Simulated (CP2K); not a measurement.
# GeN2H4 (SMILES [NH2][Ge][NH2]): revPBE-D3(BJ)/TZV2P-MOLOPT-PBE-GTH (core potential)

What is the energy change on altering one bond length of GeN2H4 at revPBE-D3(BJ)/TZV2P-MOLOPT-PBE-GTH (core potential)? 

The results are computed with CP2K 2026.2.

## 1. Starting point

GeN2H4: 7 atoms, total charge 0, spin state singlet. SMILES: `[NH2][Ge][NH2]`. The shape is that of a PBE0-D4/def2-TZVP optimisation. This is one conformer, not always the lowest.

Bond lengths: N1–Ge2 1.827 Å, Ge2–N3 1.827 Å, N1–H4 1.006 Å, N1–H5 1.008 Å, N3–H6 1.008 Å, N3–H7 1.006 Å. Angles: N1–Ge2–N3 97.3°, Ge2–N1–H4 120.9°, Ge2–N1–H5 126.9°, Ge2–N3–H6 126.9°, Ge2–N3–H7 120.9°, H4–N1–H5 112.3°, H6–N3–H7 112.3°.

## 2. The energy at revPBE-D3(BJ)/TZV2P-MOLOPT-PBE-GTH (core potential)

gas.inp

```
&GLOBAL
   PROJECT gas
   RUN_TYPE ENERGY
   PRINT_LEVEL MEDIUM
&END GLOBAL

&FORCE_EVAL
   METHOD QUICKSTEP
   &DFT
      BASIS_SET_FILE_NAME BASIS_MOLOPT_UZH
      POTENTIAL_FILE_NAME POTENTIAL_UZH
      &QS
         METHOD GPW
         EPS_DEFAULT 1.0E-10
      &END QS
      &MGRID
         CUTOFF 400
         REL_CUTOFF 50
         NGRIDS 4
      &END MGRID
      &POISSON
         PERIODIC NONE
         POISSON_SOLVER MULTIPOLE
      &END POISSON
      &SCF
         SCF_GUESS ATOMIC
         EPS_SCF 1.0E-06
         MAX_SCF 100
         ADDED_MOS 5
         &DIAGONALIZATION
            ALGORITHM STANDARD
         &END DIAGONALIZATION
         &MIXING
            METHOD BROYDEN_MIXING
            ALPHA 0.3
            NBUFFER 8
         &END MIXING
      &END SCF
      &XC
         &XC_FUNCTIONAL
            &PBE
               PARAMETRIZATION REVPBE
            &END PBE
         &END XC_FUNCTIONAL
         &VDW_POTENTIAL
            POTENTIAL_TYPE PAIR_POTENTIAL
            &PAIR_POTENTIAL
               TYPE DFTD3(BJ)
               PARAMETER_FILE_NAME dftd3.dat
               REFERENCE_FUNCTIONAL revPBE
               R_CUTOFF 15
            &END PAIR_POTENTIAL
         &END VDW_POTENTIAL
      &END XC
      &PRINT
         &MOMENTS
            PERIODIC F
            REFERENCE COM
            MAX_MOMENT 1
         &END MOMENTS
         &MO ON
            ENERGIES T
            OCCUPATION_NUMBERS T
            NDIGITS 6
            &EACH
               QS_SCF 0
            &END EACH
            ADD_LAST NUMERIC
         &END MO
         &HIRSHFELD OFF
         &END HIRSHFELD
      &END PRINT
   &END DFT
   &SUBSYS
      &CELL
         ABC 11 9.3 9.3
         PERIODIC NONE
      &END CELL
      &COORD
         UNIT bohr
         N     -2.2293099     0.1740438    -1.2923837
         Ge    -0.1317139    -2.3387251    -0.1936969
         N      2.2576558    -0.3118048     1.2566679
         H     -3.8359551    -0.2343260    -2.2230738
         H     -1.9800550     2.0497859    -1.0707188
         H      2.2517977     1.5920943     1.3269657
         H      3.7832317    -1.0595694     2.1098792
      &END COORD
      &TOPOLOGY
         &CENTER_COORDINATES
         &END CENTER_COORDINATES
      &END TOPOLOGY
      &KIND N
         BASIS_SET TZV2P-MOLOPT-PBE-GTH-q5
         POTENTIAL GTH-PBE-q5
      &END KIND
      &KIND Ge
         BASIS_SET TZV2P-MOLOPT-PBE-GTH-q4
         POTENTIAL GTH-PBE-q4
      &END KIND
      &KIND H
         BASIS_SET TZV2P-MOLOPT-PBE-GTH-q1
         POTENTIAL GTH-PBE-q1
      &END KIND
   &END SUBSYS
&END FORCE_EVAL
```

Command:

```
$ OMP_NUM_THREADS=1 cp2k.psmp -i gas.inp > gas.out 2>&1
```

Log:

```text
CP2K| version string:                                       CP2K version 2026.2
[...]
 GLOBAL| Method name                                                        CP2K
[...]
 GLOBAL| Run type                                                         ENERGY
[...]
 DFT| Spin restricted Kohn-Sham (RKS) calculation                            RKS
 DFT| Multiplicity                                                             1
[...]
 DFT| Charge                                                                   0
[...]
 FUNCTIONAL| PBE:
[...]
 QS| Method:                                                                 GPW
[...]
 QS| Density cutoff [a.u.]:                                                200.0
[...]
 QS| Relative density cutoff [a.u.]:                                        25.0
[...]
                             - Atoms:                                          7
[...]
                             - Spherical basis functions:                    143
[...]
 Number of electrons:                                                         18
[...]
     1 NoMix/Diag. 0.30E+00    1.0     0.85051300       -25.8775585565 -2.59E+01
[...]
    21 Broy./Diag. 0.30E+00    1.3     0.00000049       -26.2480920540  1.24E-07
  *** SCF run converged in    21 steps ***
[...]
  Overlap energy of the core charge distribution:               0.00000063719388
  Self energy of the core charge distribution:                -63.67174448687909
  Core Hamiltonian energy:                                     18.70686280351289
  Hartree energy:                                              26.44109480454236
  Exchange-correlation energy:                                 -7.71314552077180
  Dispersion energy:                                           -0.01116029155370
  Total energy:                                               -26.24809205395546
[...]
                     Mulliken Population Analysis
 #  Atom  Element  Kind  Atomic population                           Net charge
       1     N        1          5.325747                             -0.325747
       2     Ge       2          3.445188                              0.554812
       3     N        1          5.326081                             -0.326081
       4     H        3          0.983601                              0.016399
       5     H        3          0.967647                              0.032353
       6     H        3          0.967776                              0.032224
       7     H        3          0.983960                              0.016040
 # Total charge                             18.000000                  0.000000
[...]
  Dipole moment [Debye]
    X=  0.8022702E-01 Y=  0.1420483E+01 Z=  0.1113771E+00  Total=      1.4270997
 ENERGY| Total FORCE_EVAL ( QS ) energy [hartree]            -26.248092053955460
[...]
```

Run time: 28 s. Hardware: 1 thread of Arm Neoverse V2, shared host; peak memory 1.4 GiB.

## 3. The distorted shape, same level

gas.inp

```
&GLOBAL
    PROJECT_NAME gas
    RUN_TYPE ENERGY
    PRINT_LEVEL MEDIUM
&END GLOBAL

&FORCE_EVAL
    METHOD Quickstep
    &DFT
        BASIS_SET_FILE_NAME BASIS_MOLOPT_UZH
        POTENTIAL_FILE_NAME POTENTIAL_UZH
        CHARGE 0
        MULTIPLICITY 1
        # Quickstep
        &QS
            METHOD GPW
            EPS_DEFAULT 1.0E-10
        &END QS
        &MGRID
            CUTOFF 400
            REL_CUTOFF 50
            NGRIDS 4
        &END MGRID
        &POISSON
            PERIODIC NONE
            POISSON_SOLVER MULTIPOLE
        &END POISSON
        &SCF
            SCF_GUESS ATOMIC
            EPS_SCF 1.0E-06
            MAX_SCF 150
            ADDED_MOS 3
            &DIAGONALIZATION
                ALGORITHM STANDARD
            &END DIAGONALIZATION
            &MIXING
                METHOD BROYDEN_MIXING
                ALPHA 0.3
                NBUFFER 8
            &END MIXING
        &END SCF
        # exchange and correlation
        &XC
            &XC_FUNCTIONAL
                &PBE
                    PARAMETRIZATION REVPBE
                &END PBE
            &END XC_FUNCTIONAL
            &VDW_POTENTIAL
                POTENTIAL_TYPE PAIR_POTENTIAL
                &PAIR_POTENTIAL
                    TYPE DFTD3(BJ)
                    PARAMETER_FILE_NAME dftd3.dat
                    REFERENCE_FUNCTIONAL revPBE
                    R_CUTOFF 15
                &END PAIR_POTENTIAL
            &END VDW_POTENTIAL
        &END XC
        # extra output
        &PRINT
            &MOMENTS
                PERIODIC F
                REFERENCE COM
                MAX_MOMENT 1
            &END MOMENTS
            &MO ON
                ENERGIES T
                OCCUPATION_NUMBERS T
                NDIGITS 6
                &EACH
                    QS_SCF 0
                &END EACH
                ADD_LAST NUMERIC
            &END MO
            &HIRSHFELD OFF
            &END HIRSHFELD
        &END PRINT
    &END DFT
    &SUBSYS
        &CELL
            ABC [angstrom] 11 9.6 9.3
            PERIODIC NONE
        &END CELL
        &COORD
            N      4.334250     4.837768     3.996050
            Ge     5.444250     3.508068     4.577450
            N      6.708650     4.580668     5.344950
            H      3.484050     4.621668     3.503550
            H      4.466150     5.830368     4.113350
            H      6.704000     6.091931     5.400750
            H      7.515950     4.184968     5.796450
        &END COORD
        &KIND N
            BASIS_SET TZV2P-MOLOPT-PBE-GTH-q5
            POTENTIAL GTH-PBE-q5
        &END KIND
        &KIND Ge
            BASIS_SET TZV2P-MOLOPT-PBE-GTH-q4
            POTENTIAL GTH-PBE-q4
        &END KIND
        &KIND H
            BASIS_SET TZV2P-MOLOPT-PBE-GTH-q1
            POTENTIAL GTH-PBE-q1
        &END KIND
    &END SUBSYS
&END FORCE_EVAL
```

Command:

```
$ OMP_NUM_THREADS=1 cp2k.psmp gas.inp > gas.out
```

Log (excerpt; [...] marks lines left out):

```text
CP2K| version string:                                       CP2K version 2026.2
[...]
 GLOBAL| Method name                                                        CP2K
[...]
 GLOBAL| Run type                                                         ENERGY
[...]
 DFT| Spin restricted Kohn-Sham (RKS) calculation                            RKS
 DFT| Multiplicity                                                             1
[...]
 DFT| Charge                                                                   0
[...]
 FUNCTIONAL| PBE:
[...]
 QS| Method:                                                                 GPW
[...]
 QS| Density cutoff [a.u.]:                                                200.0
[...]
 QS| Relative density cutoff [a.u.]:                                        25.0
[...]
                             - Atoms:                                          7
[...]
                             - Spherical basis functions:                    143
[...]
 Number of electrons:                                                         18
[...]
     1 NoMix/Diag. 0.30E+00    1.0     0.83912541       -25.7916087901 -2.58E+01
[...]
    22 Broy./Diag. 0.30E+00    1.2     0.00000035       -26.1727681777 -7.77E-07
  *** SCF run converged in    22 steps ***
[...]
  Overlap energy of the core charge distribution:               0.00000052665822
  Self energy of the core charge distribution:                -63.67174448687909
  Core Hamiltonian energy:                                     18.32945007387697
  Hartree energy:                                              26.75111118354664
  Exchange-correlation energy:                                 -7.56927122673761
  Dispersion energy:                                           -0.01231424819263
  Total energy:                                               -26.17276817772750
[...]
                     Mulliken Population Analysis
 #  Atom  Element  Kind  Atomic population                           Net charge
       1     N        1          5.314069                             -0.314069
       2     Ge       2          3.445105                              0.554895
       3     N        1          5.460919                             -0.460919
[...]
  Dipole moment [Debye]
    X= -0.2303020E+00 Y=  0.1035824E+01 Z= -0.8494109E-01  Total=      1.0645113
 ENERGY| Total FORCE_EVAL ( QS ) energy [hartree]            -26.172768177727502
[...]
```

Wall time 28 s (1 thread of Arm Neoverse V2, shared host); peak memory 1.4 GiB.

## 4. Results

At revPBE-D3(BJ)/TZV2P-MOLOPT-PBE-GTH (core potential):

| quantity | value |
| --- | --- |
| first shape: total energy | -26.24809 Eh |
| first shape: dipole moment | 1.43 D |
| first shape: HOMO energy | -5.50 eV |
| first shape: LUMO energy | -1.35 eV |
| first shape: HOMO–LUMO gap | 4.15 eV |
| first shape: dispersion energy | -29.30 kJ/mol |
| distorted shape: total energy | -26.17277 Eh |
| distorted shape: dipole moment | 1.06 D |
| distorted shape: HOMO energy | -5.42 eV |
| distorted shape: LUMO energy | -2.07 eV |
| distorted shape: HOMO–LUMO gap | 3.36 eV |
| distorted shape: dispersion energy | -32.33 kJ/mol |
| energy change with the N3–H6 bond stretched from 1.008 to 1.512 Å | 2.050 eV |

In words: One bond (distorted shape) is far stretched, which a spin-restricted single reference describes badly; a broken-symmetry solution may lie lower. With the N3–H6 bond stretched from 1.008 to 1.512 Å the energy rises by 2.05 eV (198 kJ/mol). The first shape isn't relaxed at this level, so the change isn't measured from a minimum. A restricted reference can't describe the breaking bond well at this length.
